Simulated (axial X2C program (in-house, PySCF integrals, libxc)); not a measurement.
# All-electron X2C curves of SeO, part 2 of 2

Computed with an in-house X2C program for linear molecules on PySCF integrals; all-electron X2C, Se dyall-cv3z, O dyall-av3z.

### 9 PBE0, 2c

State followed: Ω = 1 (excess of +ω over −ω: ω = -1/2, ω = 3/2). The scan is laid around 1.636 Å, a first estimate of the minimum, and this SCF restarts from the orbitals of the search.

Output at 1.636 Å:

```text
two-component X2C + atomic mean field  PBE0
basis functions 156  fitting functions 872  grid points 5074
iter        total energy     max residual
   1      -2503.961107711     4.96e-01
   2      -2504.030521661     3.24e-03
   3      -2504.030269880     6.10e-03
   4      -2504.030566097     1.60e-03
   5      -2504.030584565     3.12e-04
   6      -2504.030584904     5.83e-05
   7      -2504.030584938     6.20e-06
   8      -2504.030584938     1.90e-06
converged
one-electron -3655.63393114  Coulomb 1161.33395653  exact exchange -23.74880322  xc functional -73.06271707  nuclear repulsion 87.98056318  atomic mean-field constant -0.89965321
```

Along the bond, energies from the lowest point:

| R (Å) | E (eV) | μ (D) | HOMO (eV) | LUMO (eV) | iterations |
| --- | --- | --- | --- | --- | --- |
| 1.423 | 1.4884 | -1.57 | -6.62 | -2.73 | 12 |
| 1.489 | 0.6087 | -1.81 | -6.88 | -2.98 | 12 |
| 1.538 | 0.2370 | -1.95 | -7.06 | -3.17 | 12 |
| 1.587 | 0.0480 | -2.08 | -7.24 | -3.35 | 12 |
| 1.636 | 0.0000 | -2.20 | -7.40 | -3.53 | 8 |
| 1.693 | 0.0778 | -2.31 | -7.59 | -3.72 | 12 |
| 1.750 | 0.2606 | -2.40 | -7.76 | -3.90 | 13 |
| 1.824 | 0.6018 | -2.49 | -7.96 | -4.12 | 14 |
| 1.914 | 1.1181 | -2.57 | -8.16 | -4.36 | 16 |
| 2.045 | 1.9505 | -2.59 | -8.37 | -4.60 | 18 |

Dipoles are positive if O is the positive end.

Outer spinors at the reference distance:

```csv
ω,occupied,ε (eV),atomic character,λ mixture
1/2,yes,-29.08,"68% O s, 13% Se s, 8% Se p",100% σ
-1/2,yes,-27.78,"64% O s, 14% Se s, 9% Se p",100% σ
1/2,yes,-19.54,"54% Se s, 19% O p, 14% O s",100% σ
-1/2,yes,-17.79,"51% Se s, 21% O p, 16% O s",100% σ
-1/2,yes,-12.03,"68% O p, 28% Se p","99% π, 1% σ"
1/2,yes,-12.00,"57% O p, 28% Se p, 7% O s",100% σ
3/2,yes,-11.93,"71% O p, 25% Se p",100% π
-1/2,yes,-11.24,"54% O p, 29% Se p, 8% Se s","99% σ, 1% π"
1/2,yes,-9.97,"62% O p, 33% Se p, 2% O d",100% π
-3/2,yes,-9.91,"64% O p, 30% Se p, 2% Se d",100% π
-1/2,yes,-7.60,"60% Se p, 27% O p, 6% Se d",100% π
3/2,yes,-7.40,"62% Se p, 25% O p, 6% Se d",100% π
1/2,no,-3.53,"54% Se p, 32% O p, 7% Se d",100% π
-3/2,no,-3.38,"56% Se p, 29% O p, 7% Se d",100% π
1/2,no,-0.54,"48% Se p, 23% Se d, 14% O p",100% σ
-1/2,no,0.02,"45% Se p, 22% Se d, 14% O p",100% σ
```

PBE0 fields in the half plane through the axis: z from -2.4 to 3.9 Å across, distance from the axis 0.15 to 2.25 Å upwards; Se lies at z = 0 and O at z = 1.636 Å; the ELF is damped to zero where the density is low.

log10 density (e/bohr³). Ten even steps from '0' (-5.50 ) to '9' (1.42 ):
```
1122233333332222211100
1223334444333333222110
1223444444444443332210
2233445555554444433211
2334455666555555443221
2334556666666666544321
2344566787667776654321
2345567898777887654322
```

ELF. Ten even steps from '0' (0.00 ) to '9' (0.89 ):
```
0000012332000000000000
0000246664200000000000
0002478886310011000000
0013689998411233210000
0014799998534676521000
0014798644557899742000
0014783252268999862000
0014762828178119963100
```

Re = 1.631 Å, ωe = 963 cm⁻¹, ωexe = 3.84 cm⁻¹, Be = 0.4754 cm⁻¹, De = 4.49 eV, μ = -2.19 D.

### 10 HF, 2c

The SCF at the reference distance of 1.636 Å:

```text
two-component X2C + atomic mean field  HF
basis functions 156  fitting functions 872  grid points 5074
iter        total energy     max residual
   1      -2502.214277531     1.63e-01
   2      -2502.239015761     6.73e-03
   3      -2502.240396749     3.83e-03
   4      -2502.240696133     3.66e-03
   5      -2502.240849433     1.49e-03
   6      -2502.240922130     1.64e-03
   7      -2502.240972438     1.03e-03
   8      -2502.241023551     9.14e-04
   9      -2502.241048164     7.40e-04
  10      -2502.241065025     6.20e-04
  11      -2502.241092521     4.50e-04
  12      -2502.241111974     3.39e-04
  13      -2502.241120202     1.68e-04
  14      -2502.241122211     8.11e-05
  15      -2502.241122557     1.90e-05
  16      -2502.241122571     5.07e-06
  17      -2502.241122572     8.03e-07
converged
one-electron -3655.30898986  Coulomb 1161.08173735  exact exchange -95.09478003  xc functional 0.00000000  nuclear repulsion 87.98056318  atomic mean-field constant -0.89965321
```

No constants are quoted: the dipole of the solution doesn't run smoothly along the scan, a sign that its character may change, so the fit is set aside.

### 11 PBE50, 2c

The SCF at the reference distance of 1.636 Å:

```text
two-component X2C + atomic mean field  PBE50
basis functions 156  fitting functions 872  grid points 5074
iter        total energy     max residual
   1      -2504.061752513     5.51e-02
   2      -2504.064955769     3.31e-03
   3      -2504.064907144     4.22e-03
   4      -2504.065101588     2.66e-03
   5      -2504.065141154     7.09e-04
   6      -2504.065148360     2.43e-04
   7      -2504.065149745     9.04e-05
   8      -2504.065150105     4.90e-05
   9      -2504.065150226     2.95e-05
  10      -2504.065150246     1.53e-05
  11      -2504.065150254     6.66e-06
  12      -2504.065150256     2.14e-06
converged
one-electron -3655.83832449  Coulomb 1161.57124131  exact exchange -47.52163479  xc functional -49.35734226  nuclear repulsion 87.98056318  atomic mean-field constant -0.89965321
```

No constants are quoted: the dipole of the solution doesn't run smoothly along the scan, a sign that its character may change, so the fit is set aside.

### 12 Correlated methods, 2c

Correlated methods: 12 electrons correlated (frozen shells, counted by type: Se 3 s, 2 p, 1 d; O 1 s), 212 virtual spinors in MP2, 90 natural virtuals in coupled cluster.

Output of the correlated part at 1.636 Å:

```text
correlated 12  virtual 212  natural virtual 90  E(MP2) -0.381034884  MP2 remainder -0.015112878
iter   CCSD correlation   residual
   1     -0.356793559   1.54e-01
   2     -0.369989125   6.54e-02
   3     -0.374124132   2.31e-02
   4     -0.374497121   1.04e-02
   5     -0.374847453   5.87e-03
   6     -0.374857277   2.77e-03
   7     -0.374869835   9.68e-04
   8     -0.374876668   3.56e-04
   9     -0.374868864   1.73e-04
  10     -0.374872142   7.23e-05
  11     -0.374870174   2.66e-05
  12     -0.374870551   1.04e-05
  13     -0.374870501   5.26e-06
  14     -0.374870421   2.61e-06
  15     -0.374870437   1.24e-06
(T) -0.018194766  T1 0.0362  D1 0.0690  max T2 0.086
```

MP2: No constants are quoted: the dipole of the HF reference doesn't run smoothly along the scan, a sign that its character may change, so the fit is set aside.

CCSD: No constants are quoted: the dipole of the HF reference doesn't run smoothly along the scan, a sign that its character may change, so the fit is set aside.

CCSD(T): No constants are quoted: the dipole of the HF reference doesn't run smoothly along the scan, a sign that its character may change, so the fit is set aside.

### 13 A higher determinant, 2c

State: Ω = 0 (closed shell).

Output at the reference distance:

```text
two-component X2C + atomic mean field  PBE0
basis functions 156  fitting functions 872  grid points 5074
iter        total energy     max residual
   1      -2503.936493907     4.94e-01
   2      -2504.005945833     3.24e-03
   3      -2504.005631272     6.93e-03
   4      -2504.005988200     1.80e-03
   5      -2504.006010179     3.13e-04
   6      -2504.006010497     7.29e-05
   7      -2504.006010544     3.99e-06
   8      -2504.006010544     7.95e-07
converged
one-electron -3655.57517160  Coulomb 1161.26274490  exact exchange -23.73607877  xc functional -73.03841505  nuclear repulsion 87.98056318  atomic mean-field constant -0.89965321
```

| R (Å) | E above the lowest PBE0 point (eV) |
| --- | --- |
| 1.423 | 2.176 |
| 1.489 | 1.289 |
| 1.538 | 0.913 |
| 1.587 | 0.720 |
| 1.636 | 0.669 |
| 1.693 | 0.743 |
| 1.750 | 0.924 |
| 1.824 | 1.264 |
| 1.914 | 1.780 |

Re = 1.633 Å, ωe = 963 cm⁻¹, ωexe = 3.81 cm⁻¹, Be = 0.4746 cm⁻¹, μ = -2.25 D. Te = 0.67 eV. As a difference of two determinants it need not be a gap between pure terms.

### 14 The 2c curves together

Energy (eV) of the followed determinant, 2c, from each level's lowest point:

| R (Å) | PBE0 | HF (dipole not smooth) | MP2 (HF's dipole not smooth) | CCSD (HF's dipole not smooth) | CCSD(T) (HF's dipole not smooth) | PBE50 (dipole not smooth) |
| --- | --- | --- | --- | --- | --- | --- |
| 1.423 | 1.488 | 1.130 | 1.595 | n/a | n/a | 1.240 |
| 1.489 | 0.609 | 0.369 | 0.667 | 0.631 | 0.702 | 0.439 |
| 1.538 | 0.237 | 0.092 | 0.261 | 0.251 | 0.298 | 0.128 |
| 1.587 | 0.048 | 0.000 | 0.043 | 0.055 | 0.078 | 0.000 |
| 1.636 | 0.000 | 0.048 | 0.000 | 0.000 | 0.000 | 0.013 |
| 1.693 | 0.078 | 0.203 | 0.411 | 0.081 | 0.071 | 0.161 |
| 1.750 | 0.261 | 0.384 | 0.910 | 0.283 | 0.268 | 0.412 |
| 1.824 | 0.602 | 0.648 | 1.420 | 0.644 | 0.618 | 0.836 |
| 1.914 | 1.118 | 1.006 | 2.000 | n/a | n/a | 1.414 |
| 2.045 | 1.951 | 1.466 | 3.098 | n/a | n/a | 2.195 |

Time for the job: 3.6 min (1 thread of Arm Neoverse V1, shared host); peak memory 0.72 GiB.

### 15 What came out

What follows sums up all 2 parts.

Lowest determinant that the search found at its distance, spin-free: M_S = 1, Λ = 0 (beyond closed shells: π+α, π-α).

Lowest determinant that the search found at its distance, 2c: Ω = 1 (excess of +ω over −ω: ω = -1/2, ω = 3/2).

| Hamiltonian | level | Re (Å) | ωe (cm⁻¹) | De (eV) | μ (D) |
| --- | --- | --- | --- | --- | --- |
| spin-free | PBE0 | 1.631 | 965 | 4.55 | -2.19 |
| spin-free | PBE50 | 1.605 | 1035 | 3.90 | -2.28 |
| 2c | PBE0 | 1.631 | 963 | 4.49 | -2.19 |

Dipoles are positive if O is the positive end. No constants: spin-free HF (the dipole of the solution doesn't run smoothly along the scan, a sign that its character may change, so the fit is set aside); spin-free MP2 (the dipole of the HF reference doesn't run smoothly along the scan, a sign that its character may change, so the fit is set aside); spin-free CCSD (the dipole of the HF reference doesn't run smoothly along the scan, a sign that its character may change, so the fit is set aside); spin-free CCSD(T) (the dipole of the HF reference doesn't run smoothly along the scan, a sign that its character may change, so the fit is set aside); 2c HF (the dipole of the solution doesn't run smoothly along the scan, a sign that its character may change, so the fit is set aside); 2c MP2 (the dipole of the HF reference doesn't run smoothly along the scan, a sign that its character may change, so the fit is set aside); 2c CCSD (the dipole of the HF reference doesn't run smoothly along the scan, a sign that its character may change, so the fit is set aside); 2c CCSD(T) (the dipole of the HF reference doesn't run smoothly along the scan, a sign that its character may change, so the fit is set aside); 2c PBE50 (the dipole of the solution doesn't run smoothly along the scan, a sign that its character may change, so the fit is set aside).

Time per point (s) on 1 thread of Arm Neoverse V1, shared host (2c runs); the times are rough: PBE0 0.57.

What this shows: At PBE0, going from spin-free to two-component changes Re by +1 mÅ, ωe by -0.2 %; the spin-free picture holds up (part of it comes from the scalar share of the two-electron terms). De moves by -0.06 eV; both De rest on single-determinant atoms, which can miss part of an open shell's spin–orbit lowering.

De refers to Se + O, each in the lowest determinant found, which need not be this curve's own limit. Each curve is one determinant whose occupation by symmetry is held fixed; it was picked as the lowest of a PBE0 search that is not exhaustive. Dissociation energies refer to the lowest single-determinant-based atoms at the same level and basis. Density functionals use the spin component along the axis (collinear). With several unpaired electrons one determinant need not be a pure state.
